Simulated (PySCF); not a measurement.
**UCAM-B3LYP/6-311G(d,p) run of BH2Br− (SMILES [BH2-]Br)**

What is the vertical doublet–quartet gap of BH2Br− at UCAM-B3LYP/6-311G**? The job is set up through a Python script.

The calculation is run with PySCF 2.14.0.

## Step 1: The molecule

BH2Br−: 4 atoms, total charge -1, spin state doublet. SMILES: `[BH2-]Br`. Geometry: relaxed at GFN2-xTB.

Bond lengths: B1–Br2 2.076 Å, B1–H3 1.213 Å, B1–H4 1.213 Å. Angles: Br2–B1–H3 109.1°, Br2–B1–H4 109.1°, H3–B1–H4 115.9°.

## Step 2: The energy at UCAM-B3LYP/6-311G(d,p)

The input, job.py:

```python
# [BH2-]Br
from pyscf import gto, dft

mol = gto.M(
    atom=[
    ('B', (-0.380570, 0.148840, 0.001750)),
    ('Br', (1.540060, 0.580870, 0.661540)),
    ('H', (-0.770230, -0.861690, 0.547550)),
    ('H', (-0.389260, 0.131980, -1.210840)),
],
    verbose=3,
    spin=1,
    basis='6-311g**',
    charge=-1,
    max_memory=1860,
)

calc0 = dft.UKS(mol, xc='cam-b3lyp')
calc0.conv_tol = 1e-10
calc0.grids.level = 4
calc0.kernel()
if not calc0.converged:
    calc0 = calc0.newton().run(calc0.mo_coeff, calc0.mo_occ)

energy = calc0.e_tot
print('E = %.10f Eh' % energy)
```

Started as:

```sh
OMP_NUM_THREADS=1 python job.py
```

The log of the run:

```text
WARN: HOMO -0.108494746843003 >= LUMO -0.108494746843036

converged SCF energy = -2600.29444046802  <S^2> = 0.75222512  2S+1 = 2.0022239
E = -2600.2944404680 Eh
```

It took 16 s on 1 thread of Intel Xeon Platinum 8488C (Sapphire Rapids), shared host; peak memory 0.36 GiB.

## Step 3: The quartet, same level

The input, job.py:

```python
from pyscf import gto, dft

mol = gto.Mole()
mol.atom = '''
B     -0.380570     0.148840     0.001750
Br     1.540060     0.580870     0.661540
H     -0.770230    -0.861690     0.547550
H     -0.389260     0.131980    -1.210840
'''
mol.charge = -1
mol.basis = '6-311g**'
mol.max_memory = 1860
mol.verbose = 3
mol.spin = 3
mol.build()

mf = dft.UKS(mol)
mf.xc = 'cam-b3lyp'
mf.conv_tol = 1e-10
mf.grids.level = 4
mf.kernel()
if not mf.converged:
    mf = mf.newton().run(mf.mo_coeff, mf.mo_occ)

energy = mf.e_tot
print('E = %.10f Eh' % energy)
```

Started as:

```sh
OMP_NUM_THREADS=1 python job.py
```

The log of the run:

```text
WARN: HOMO 0.0300921201949484 >= LUMO -0.32318014641442

WARN: HOMO 0.168149816389834 >= LUMO 0.0496782866838749

WARN: HOMO 0.118940077732859 >= LUMO 0.0234001735733935

WARN: HOMO 0.125751488415658 >= LUMO 0.0192552782939787

WARN: HOMO 0.127681404179659 >= LUMO 0.0251506752610274

WARN: HOMO 0.127103909518045 >= LUMO 0.0252723481064647

WARN: HOMO 0.127309455090393 >= LUMO 0.0253447890168119

WARN: HOMO 0.127064025921451 >= LUMO 0.0250140201312044

WARN: HOMO 0.127218341650882 >= LUMO 0.025075900650524

WARN: HOMO 0.127166737211407 >= LUMO 0.0250294556745252

WARN: HOMO 0.127168997696809 >= LUMO 0.0250390980775004

WARN: HOMO 0.12716872314758 >= LUMO 0.0250415914158372

WARN: HOMO 0.127169852604899 >= LUMO 0.0250440478397322

WARN: HOMO 0.127169847321024 >= LUMO 0.0250448308679447

WARN: HOMO 0.127169788830178 >= LUMO 0.0250446803193136

WARN: HOMO 0.12716977522853 >= LUMO 0.0250448631902774

converged SCF energy = -2600.03988251694  <S^2> = 3.7563674  2S+1 = 4.0031824
E = -2600.0398825169 Eh
```

It took 17 s on 1 thread of Intel Xeon Platinum 8488C (Sapphire Rapids), shared host; peak memory 0.36 GiB.

## Step 4: Outcome

Level: UCAM-B3LYP/6-311G**.

| quantity | value |
| --- | --- |
| doublet: total energy | -2600.29444 Eh |
| doublet: HOMO energy (highest over α and β) | -0.06 eV |
| doublet: LUMO energy (lowest over α and β) | 6.17 eV |
| doublet: ⟨S²⟩ | 0.752 |
| quartet: total energy | -2600.03988 Eh |
| quartet: HOMO energy (highest over α and β) | 3.46 eV |
| quartet: ⟨S²⟩ | 3.756 |
| vertical energy of the quartet above the doublet | 6.927 eV |

At this shape the quartet lies 6.93 eV (668 kJ/mol) above the doublet. For an anion a state so high probably lies above electron detachment. Mulliken charges (quartet) run from -0.76 on B1 to -0.07 on Br2. The HOMO (quartet) lies at positive energy, 3.46 eV; only total energies tell whether the electron is bound.
